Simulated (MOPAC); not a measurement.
# C12H14Cl2Ta (Ta(C5H4Me)2Cl2): PM6-D3 (COSMO toluene), part 2 of 2

MOPAC 23.2.5. The steps go on from the part before.

## (3) The singlet anion at the same level

Input file calc.mop:

```
PM6-D3 CHARGE=-1 EPS=2.37 1SCF SINGLET GRADIENTS THREADS=1 AUX(PRECISION=6)


Ta
C 1 r2
C 2 r3 1 a3
C 2 r4 3 a4 1 d4
C 4 r5 2 a5 3 d5
C 5 r6 4 a6 2 d6
C 6 r7 5 a7 4 d7
H 3 r8 2 a8 4 d8
H 3 r9 8 a9 2 d9
H 3 r10 8 a10 9 d10
H 4 r11 5 a11 6 d11
H 5 r12 4 a12 11 d12
H 6 r13 7 a13 2 d13
H 7 r14 6 a14 13 d14
C 1 r15 2 a15 4 d15
C 15 r16 1 a16 2 d16
C 15 r17 16 a17 1 d17
C 17 r18 15 a18 16 d18
C 18 r19 17 a19 15 d19
C 19 r20 18 a20 17 d20
H 16 r21 15 a21 20 d21
H 16 r22 21 a22 15 d22
H 16 r23 21 a23 22 d23
H 17 r24 18 a24 19 d24
H 18 r25 17 a25 24 d25
H 19 r26 20 a26 15 d26
H 20 r27 19 a27 26 d27
Cl 1 r28 18 a28 25 d28
Cl 1 r29 18 a29 25 d29

r2 2.322985
r3 1.497028
a3 125.070600
r4 1.419996
a4 126.241210
d4 -94.027760
r5 1.404475
a5 108.147830
d5 -174.536740
r6 1.419916
a6 108.077320
d6 0.981320
r7 1.403081
a7 108.045560
d7 -0.111150
r8 1.090578
a8 110.573580
d8 -154.328300
r9 1.091708
a9 108.476970
d9 120.036060
r10 1.090388
a10 109.095910
d10 118.011000
r11 1.082372
a11 125.932150
d11 -176.315540
r12 1.082547
a12 126.086360
d12 -0.781320
r13 1.082233
a13 125.927330
d13 -175.985820
r14 1.082078
a14 125.925990
d14 1.310180
r15 2.379131
a15 162.410080
d15 157.274660
r16 1.496680
a16 127.936180
d16 -12.853850
r17 1.424017
a17 126.430670
d17 -91.269470
r18 1.412948
a18 107.584830
d18 -172.309520
r19 1.419329
a19 108.321660
d19 -2.163560
r20 1.407617
a20 107.474970
d20 2.513320
r21 1.090448
a21 110.749330
d21 37.236210
r22 1.092025
a22 108.432450
d22 119.530270
r23 1.089143
a23 109.127060
d23 117.863160
r24 1.082640
a24 126.069540
d24 -174.905690
r25 1.082270
a25 125.880130
d25 0.021980
r26 1.082436
a26 126.131050
d26 -174.888800
r27 1.082145
a27 125.513990
d27 3.824960
r28 2.447374
a28 131.176080
d28 -138.045510
r29 2.452116
a29 120.760400
d29 108.539430
```

Run with:

```bash
mopac calc.mop
```

calc.out:

```text
MOPAC v23.2.5
PM6-D3 CALCULATION RESULTS

 *  PM6-D3     - CORRECT DISPERSION USING D3 METHOD
 *  SINGLET    - SPIN STATE DEFINED AS A SINGLET
 *
 *
 *
 *                 CHARGE ON SYSTEM = -1
 *
 *
 *
 *  EPS=2.37   - USE COSMO IMPLICIT SOLVATION MODEL
 *  1SCF       - DO 1 SCF AND THEN STOP
 *  THREADS=1  - MULTI-THREADING NOT USED
 *  AUX        - OUTPUT AUXILIARY INFORMATION
 *  GRADIENTS  - ALL GRADIENTS TO BE PRINTED
PM6-D3 CHARGE=-1 EPS=2.37 1SCF SINGLET GRADIENTS THREADS=1 AUX(PRECISION=6) SYMMETRY

  ATOM    CHEMICAL      BOND LENGTH      BOND ANGLE     TWIST ANGLE
 NUMBER    SYMBOL       (ANGSTROMS)      (DEGREES)       (DEGREES)
   (I)                     NA:I           NB:NA:I       NC:NB:NA:I       NA    NB    NC
     1      Ta          0.00000000       0.0000000       0.0000000        0     0     0
     2       C          2.32298500  *    0.0000000       0.0000000        1     0     0
     3       C          1.49702800  *  125.0706000  *    0.0000000        2     1     0
     4       C          1.41999600  *  126.2412100  *  -94.0277600  *     2     3     1
     5       C          1.40447500  *  108.1478300  * -174.5367400  *     4     2     3
     6       C          1.41991600  *  108.0773200  *    0.9813200  *     5     4     2
     7       C          1.40308100  *  108.0455600  *   -0.1111500  *     6     5     4
     8       H          1.09057800  *  110.5735800  * -154.3283000  *     3     2     4
     9       H          1.09170800  *  108.4769700  *  120.0360600  *     3     8     2
    10       H          1.09038800  *  109.0959100  *  118.0110000  *     3     8     9
[... 15 lines of this table left out ...]
    26       H          1.08243600  *  126.1310500  * -174.8888000  *    19    20    15
    27       H          1.08214500  *  125.5139900  *    3.8249600  *    20    19    26
    28      Cl          2.44737400  *  131.1760800  * -138.0455100  *     1    18    25
    29      Cl          2.45211600  *  120.7604000  *  108.5394300  *     1    18    25

          CARTESIAN COORDINATES

    NO.       ATOM           X           Y           Z

     1        Ta          0.0000      0.0000      0.0000
     2         C          2.3230      0.0000      0.0000
     3         C          3.1832      1.2252      0.0000
     4         C          1.9065     -0.7333      1.1424
     5         C          1.2211     -1.8773      0.7020
     6         C          1.2266     -1.8749     -0.7179
     7         C          1.9127     -0.7290     -1.1479
     8         H          2.9893      1.8296     -0.8869
     9         H          4.2346      0.9314     -0.0045
    10         H          2.9961      1.8272      0.8897
[... 15 lines of this table left out ...]
    26         H         -1.6780     -1.6139      2.0208
    27         H         -2.4114      0.9473      1.7786
    28        Cl          0.2858      1.8055      1.6273
    29        Cl          0.2707      1.7504     -1.6958

           Empirical Formula: C12 H14 Ta Cl2  =    29 atoms

      MOLECULAR POINT GROUP   :   C1

 SINGLET STATE CALCULATION

      RHF CALCULATION, NO. OF DOUBLY OCCUPIED LEVELS = 41

 -------------------------------------------------------------------------------
 PM6-D3 CHARGE=-1 EPS=2.37 1SCF SINGLET GRADIENTS THREADS=1 AUX(PRECISION=6) SYMMETRY

     1SCF WAS SPECIFIED, SO BFGS WAS NOT USED
     SCF FIELD WAS ACHIEVED

                              PM6-D3 CALCULATION

          FINAL HEAT OF FORMATION =        -45.15538 KCAL/MOL =    -188.93011 KJ/MOL
          VAN DER WAALS AREA      =        233.73 SQUARE ANGSTROMS

          DIELECTRIC ENERGY       =         -1.14052 EV
          COSMO AREA              =        233.73 SQUARE ANGSTROMS
          COSMO VOLUME            =        288.46 CUBIC ANGSTROMS

          GRADIENT NORM           =        550.40766          =       102.20814 PER ATOM
          IONIZATION POTENTIAL    =          5.199883 EV
          HOMO LUMO ENERGIES (EV) =         -5.200  3.170
          NO. OF FILLED LEVELS    =         41
          MOLECULAR WEIGHT        =        410.0965         POINT GROUP:  C1

          MOLECULAR DIMENSIONS (Angstroms)

            Atom       Atom       Distance
            H    22    H     9     8.23195
           Cl    28    H    13     5.35791
            H    26   Cl    29     5.22016

          SCF CALCULATIONS        =          2

          WALL-CLOCK TIME         =      0.094 SECONDS
          COMPUTATION TIME        =      0.092 SECONDS

          LARGEST ATOMIC GRADIENTS

          Atom     Label                     Cartesian Gradients           Cartesian Coordinates       |Gradient|
                                           X          Y          Z        X          Y          Z

            16       C                   1.608    234.164      0.723   -2.79722    1.87317   -0.97230    234.170
            18       C                 -95.491    -72.704   -173.173   -1.63531   -1.59934   -0.21295    210.697
             3       C                   1.485    198.284      0.000    3.18316    1.22523    0.00000    198.289
             5       C                 -93.754    -60.926   -159.121    1.22106   -1.87730    0.70199    194.477
             6       C                 -85.151    -95.625   -113.915    1.22664   -1.87488   -0.71791    171.381
            19       C                 -86.441   -108.097    -98.227   -1.76292   -1.06099    1.09411    169.722
             2       C                -157.383      0.000      0.000    2.32299    0.00000    0.00000    157.383
            15       C                -153.641     -1.649      0.890   -2.26789    0.59196   -0.40806    153.652
            20       C                 -43.616    -68.921    -30.539   -2.17797    0.27747    0.96131     87.092
             7       C                 -47.392    -60.125    -40.943    1.91268   -0.72898   -1.14790     86.817
            17       C                 -33.091     25.258     24.139   -1.91549   -0.57470   -1.14464     48.121

       FINAL  POINT  AND  DERIVATIVES

   PARAMETER     ATOM    TYPE            VALUE        GRADIENT
      1          2  C    BOND            2.322985   -157.382883  KCAL/ANGSTROM
      2          3  C    BOND            1.497028      1.485251  KCAL/ANGSTROM
      3          3  C    ANGLE         125.070600    198.283731  KCAL/RADIAN
      4          4  C    BOND            1.419996    -34.014915  KCAL/ANGSTROM
      5          4  C    ANGLE         126.241210     15.164676  KCAL/RADIAN
      6          4  C    DIHEDRAL      -94.027760      1.553431  KCAL/RADIAN
      7          5  C    BOND            1.404475    -93.754244  KCAL/ANGSTROM
      8          5  C    ANGLE         108.147830    -60.926450  KCAL/RADIAN
      9          5  C    DIHEDRAL     -174.536740   -159.120595  KCAL/RADIAN
     10          6  C    BOND            1.419916    -85.151412  KCAL/ANGSTROM
     11          6  C    ANGLE         108.077320    -95.624864  KCAL/RADIAN
     12          6  C    DIHEDRAL        0.981320   -113.914505  KCAL/RADIAN
     13          7  C    BOND            1.403081    -47.391521  KCAL/ANGSTROM
     14          7  C    ANGLE         108.045560    -60.125008  KCAL/RADIAN
     15          7  C    DIHEDRAL       -0.111150    -40.942591  KCAL/RADIAN
     16          8  H    BOND            1.090578     -4.933932  KCAL/ANGSTROM
     17          8  H    ANGLE         110.573580      2.080724  KCAL/RADIAN
     18          8  H    DIHEDRAL     -154.328300     -0.156052  KCAL/RADIAN
     19          9  H    BOND            1.091708     -3.548836  KCAL/ANGSTROM
     20          9  H    ANGLE         108.476970      1.303866  KCAL/RADIAN
     21          9  H    DIHEDRAL      120.036060     -3.260732  KCAL/RADIAN
     22         10  H    BOND            1.090388     -4.862169  KCAL/ANGSTROM
     23         10  H    ANGLE         109.095910      3.193015  KCAL/RADIAN
     24         10  H    DIHEDRAL      118.011000     -1.155699  KCAL/RADIAN
     25         11  H    BOND            1.082372      2.548193  KCAL/ANGSTROM
     26         11  H    ANGLE         125.932150     -1.351140  KCAL/RADIAN
     27         11  H    DIHEDRAL     -176.315540      2.078869  KCAL/RADIAN
     28         12  H    BOND            1.082547      3.423342  KCAL/ANGSTROM
     29         12  H    ANGLE         126.086360     -0.286194  KCAL/RADIAN
     30         12  H    DIHEDRAL       -0.781320     -0.322704  KCAL/RADIAN
     31         13  H    BOND            1.082233      3.367188  KCAL/ANGSTROM
     32         13  H    ANGLE         125.927330     -0.297580  KCAL/RADIAN
     33         13  H    DIHEDRAL     -175.985820      1.821691  KCAL/RADIAN
     34         14  H    BOND            1.082078      2.261132  KCAL/ANGSTROM
     35         14  H    ANGLE         125.925990     -1.254295  KCAL/RADIAN
     36         14  H    DIHEDRAL        1.310180     -1.606581  KCAL/RADIAN
     37         15  C    BOND            2.379131   -153.641035  KCAL/ANGSTROM
     38         15  C    ANGLE         162.410080     -1.648800  KCAL/RADIAN
     39         15  C    DIHEDRAL      157.274660      0.890137  KCAL/RADIAN
     40         16  C    BOND            1.496680      1.608099  KCAL/ANGSTROM
     41         16  C    ANGLE         127.936180    234.163863  KCAL/RADIAN
     42         16  C    DIHEDRAL      -12.853850      0.722581  KCAL/RADIAN
     43         17  C    BOND            1.424017    -33.091121  KCAL/ANGSTROM
     44         17  C    ANGLE         126.430670     25.257851  KCAL/RADIAN
     45         17  C    DIHEDRAL      -91.269470     24.138799  KCAL/RADIAN
     46         18  C    BOND            1.412948    -95.491043  KCAL/ANGSTROM
     47         18  C    ANGLE         107.584830    -72.704151  KCAL/RADIAN
     48         18  C    DIHEDRAL     -172.309520   -173.172913  KCAL/RADIAN
     49         19  C    BOND            1.419329    -86.441190  KCAL/ANGSTROM
     50         19  C    ANGLE         108.321660   -108.097085  KCAL/RADIAN
     51         19  C    DIHEDRAL       -2.163560    -98.226510  KCAL/RADIAN
     52         20  C    BOND            1.407617    -43.615641  KCAL/ANGSTROM
     53         20  C    ANGLE         107.474970    -68.920581  KCAL/RADIAN
     54         20  C    DIHEDRAL        2.513320    -30.539045  KCAL/RADIAN
     55         21  H    BOND            1.090448     -4.328186  KCAL/ANGSTROM
     56         21  H    ANGLE         110.749330      2.779298  KCAL/RADIAN
     57         21  H    DIHEDRAL       37.236210     -1.244247  KCAL/RADIAN
     58         22  H    BOND            1.092025     -3.858404  KCAL/ANGSTROM
     59         22  H    ANGLE         108.432450      1.743904  KCAL/RADIAN
     60         22  H    DIHEDRAL      119.530270     -2.918913  KCAL/RADIAN
     61         23  H    BOND            1.089143     -5.000678  KCAL/ANGSTROM
     62         23  H    ANGLE         109.127060      2.951137  KCAL/RADIAN
     63         23  H    DIHEDRAL      117.863160     -0.545484  KCAL/RADIAN
     64         24  H    BOND            1.082640      3.543474  KCAL/ANGSTROM
     65         24  H    ANGLE         126.069540     -1.217502  KCAL/RADIAN
     66         24  H    DIHEDRAL     -174.905690      3.297216  KCAL/RADIAN
     67         25  H    BOND            1.082270      2.308207  KCAL/ANGSTROM
     68         25  H    ANGLE         125.880130     -1.158017  KCAL/RADIAN
     69         25  H    DIHEDRAL        0.021980     -0.008576  KCAL/RADIAN
     70         26  H    BOND            1.082436      3.739965  KCAL/ANGSTROM
     71         26  H    ANGLE         126.131050     -0.372588  KCAL/RADIAN
     72         26  H    DIHEDRAL     -174.888800      2.410404  KCAL/RADIAN
     73         27  H    BOND            1.082145      2.072610  KCAL/ANGSTROM
     74         27  H    ANGLE         125.513990     -0.562961  KCAL/RADIAN
     75         27  H    DIHEDRAL        3.824960     -0.497794  KCAL/RADIAN
     76         28 Cl    BOND            2.447374    -13.445495  KCAL/ANGSTROM
     77         28 Cl    ANGLE         131.176080     10.650607  KCAL/RADIAN
     78         28 Cl    DIHEDRAL     -138.045510    -11.236272  KCAL/RADIAN
     79         29 Cl    BOND            2.452116    -12.146393  KCAL/ANGSTROM
     80         29 Cl    ANGLE         120.760400     14.083918  KCAL/RADIAN
     81         29 Cl    DIHEDRAL      108.539430     12.179425  KCAL/RADIAN

  ATOM    CHEMICAL      BOND LENGTH      BOND ANGLE     TWIST ANGLE
 NUMBER    SYMBOL       (ANGSTROMS)      (DEGREES)       (DEGREES)
   (I)                     NA:I           NB:NA:I       NC:NB:NA:I       NA    NB    NC
     1      Ta          0.00000000       0.0000000       0.0000000        0     0     0
     2       C          2.32298500  *    0.0000000       0.0000000        1     0     0
     3       C          1.49702800  *  125.0706000  *    0.0000000        2     1     0
     4       C          1.41999600  *  126.2412100  *  -94.0277600  *     2     3     1
     5       C          1.40447500  *  108.1478300  * -174.5367400  *     4     2     3
     6       C          1.41991600  *  108.0773200  *    0.9813200  *     5     4     2
     7       C          1.40308100  *  108.0455600  *   -0.1111500  *     6     5     4
     8       H          1.09057800  *  110.5735800  * -154.3283000  *     3     2     4
     9       H          1.09170800  *  108.4769700  *  120.0360600  *     3     8     2
    10       H          1.09038800  *  109.0959100  *  118.0110000  *     3     8     9
[... 15 lines of this table left out ...]
    26       H          1.08243600  *  126.1310500  * -174.8888000  *    19    20    15
    27       H          1.08214500  *  125.5139900  *    3.8249600  *    20    19    26
    28      Cl          2.44737400  *  131.1760800  * -138.0455100  *     1    18    25
    29      Cl          2.45211600  *  120.7604000  *  108.5394300  *     1    18    25

                             CARTESIAN COORDINATES

   1   Ta        0.000000000     0.000000000     0.000000000
   2    C        2.322985000     0.000000000     0.000000000
   3    C        3.183155375     1.225234573     0.000000000
   4    C        1.906470105    -0.733291218     1.142448236
   5    C        1.221062987    -1.877304357     0.701992737
   6    C        1.226637773    -1.874882021    -0.717910253
   7    C        1.912684250    -0.728983649    -1.147902631
   8    H        2.989335958     1.829558623    -0.886897317
   9    H        4.234568109     0.931402980    -0.004540484
  10    H        2.996054414     1.827199945     0.889706082
[... 15 lines of this table left out ...]
  26    H       -1.677964572    -1.613928125     2.020777603
  27    H       -2.411396268     0.947267491     1.778574797
  28   Cl        0.285812717     1.805535069     1.627265713
  29   Cl        0.270736626     1.750391545    -1.695790080

           Empirical Formula: C12 H14 Ta Cl2  =    29 atoms

      MOLECULAR POINT GROUP   :   C1

                  EIGENVALUES
 -29.76101 -28.66682 -24.83794 -24.44344 -23.83862 -23.21100 -22.92736 -22.08649
 -21.40634 -20.28251 -17.04740 -16.65172 -16.12070 -15.75886 -14.43518 -14.20974
 -12.61036 -12.25179 -11.91081 -11.83856 -11.22338 -10.78918 -10.77815 -10.65720
 -10.47518 -10.30674 -10.27794  -9.79353  -9.73442  -9.66069  -8.92744  -8.86434
  -8.65011  -8.14879  -8.01213  -7.10626  -6.60882  -6.51261  -6.17147  -5.85484
  -5.19988   3.17035   3.61749   4.23689   4.29718   6.54079   6.63297   6.72162
   6.82549   6.87051   7.01368   7.19781   7.36747   7.37898   7.43161   7.84152
   7.88305   7.97208   8.04910   8.06654   8.16255   8.17976   8.22498   8.29407
   8.32577   8.35238   8.53115   8.68355   8.75190   8.80003   8.86621   8.89730
   8.93312   9.10560   9.13238   9.20829  47.13687  47.18793  47.22782  98.10090
  98.10774  98.35709  98.53627  98.57306  98.72269  98.76314  99.32580  99.37442
  99.47705

              NET ATOMIC CHARGES AND DIPOLE CONTRIBUTIONS

  ATOM NO.   TYPE          CHARGE      No. of ELECS.   s-Pop       p-Pop       d-Pop
    1         Ta           0.560473        4.4395     1.97777     0.00388     2.45789
    2          C           0.071949        3.9281     1.05392     2.87413
    3          C          -0.467337        4.4673     1.07716     3.39018
    4          C          -0.208141        4.2081     1.08123     3.12691
    5          C          -0.204173        4.2042     1.07105     3.13313
    6          C          -0.208924        4.2089     1.07120     3.13773
    7          C          -0.203474        4.2035     1.08185     3.12162
    8          H           0.166035        0.8340     0.83396
    9          H           0.131969        0.8680     0.86803
   10          H           0.165534        0.8345     0.83447
[... 15 lines of this table left out ...]
   26          H           0.133565        0.8664     0.86644
   27          H           0.146664        0.8533     0.85334
   28         Cl          -0.575482        7.5755     1.98886     5.58257     0.00405
   29         Cl          -0.580434        7.5804     1.98905     5.58710     0.00429
 DIPOLE           X         Y         Z       TOTAL
 POINT-CHG.    -1.005    -5.894    -0.182     5.982
 HYBRID         0.060     0.675    -0.033     0.678
 SUM           -0.945    -5.220    -0.215     5.309

          ATOMIC ORBITAL ELECTRON POPULATIONS

     Atom    s        px        py        pz      x^2-y^2     xz        z^2       yz        xy
    1 Ta   1.97777   0.00167   0.00127   0.00094   0.52201   0.55953   0.33871   0.54287   0.49476
    2  C   1.05392   0.99538   0.94786   0.93089
    3  C   1.07716   1.10196   1.09960   1.18862
    4  C   1.08123   1.07981   1.00839   1.03871
    5  C   1.07105   1.11559   1.03141   0.98612
    6  C   1.07120   1.11783   1.03238   0.98752
    7  C   1.08185   1.07674   1.00575   1.03913
    8  H   0.83396
    9  H   0.86803
   10  H   0.83447
   11  H   0.85541
   12  H   0.86740
   13  H   0.86764
   14  H   0.85501
   15  C   1.05690   1.01133   0.92649   0.93313
   16  C   1.07690   1.12666   1.09390   1.16795
   17  C   1.07750   1.12365   0.98692   1.03234
   18  C   1.06799   1.14015   1.02176   0.97058
   19  C   1.07103   1.12236   0.99850   1.00521
   20  C   1.08450   1.08698   1.01125   1.02186
   21  H   0.83779
   22  H   0.86727
   23  H   0.83678
   24  H   0.85842
   25  H   0.86669
   26  H   0.86644
   27  H   0.85334
   28 Cl   1.98886   1.94189   1.80621   1.83448   0.00075   0.00058   0.00076   0.00098   0.00098
   29 Cl   1.98905   1.94134   1.81289   1.83287   0.00089   0.00066   0.00080   0.00100   0.00095

 *                    *
 * JOB ENDED NORMALLY *
 *                    *

 TOTAL JOB TIME:             0.11 SECONDS

 == MOPAC DONE ==
```

Run time: 0.12 s. Hardware: 1 thread of Arm Neoverse N1, shared host.

## (4) What came out

This closing draws on all 2 parts.

Level: PM6-D3 (COSMO toluene).

| quantity | value |
| --- | --- |
| doublet C12H14Cl2Ta: dipole moment | 4.61 D |
| doublet C12H14Cl2Ta: heat of formation | 40.6 kcal/mol |
| singlet anion: HOMO energy | -5.20 eV |
| singlet anion: LUMO energy | 3.17 eV |
| singlet anion: HOMO–LUMO gap | 8.37 eV |
| singlet anion: heat of formation | -45.2 kcal/mol |
| vertical electron affinity (to the singlet anion) | 3.721 eV |

In words: At fixed nuclei the extra electron is bound by 3.72 eV (86 kcal/mol). A minimal valence basis can't be trusted even for the sign of an electron affinity.
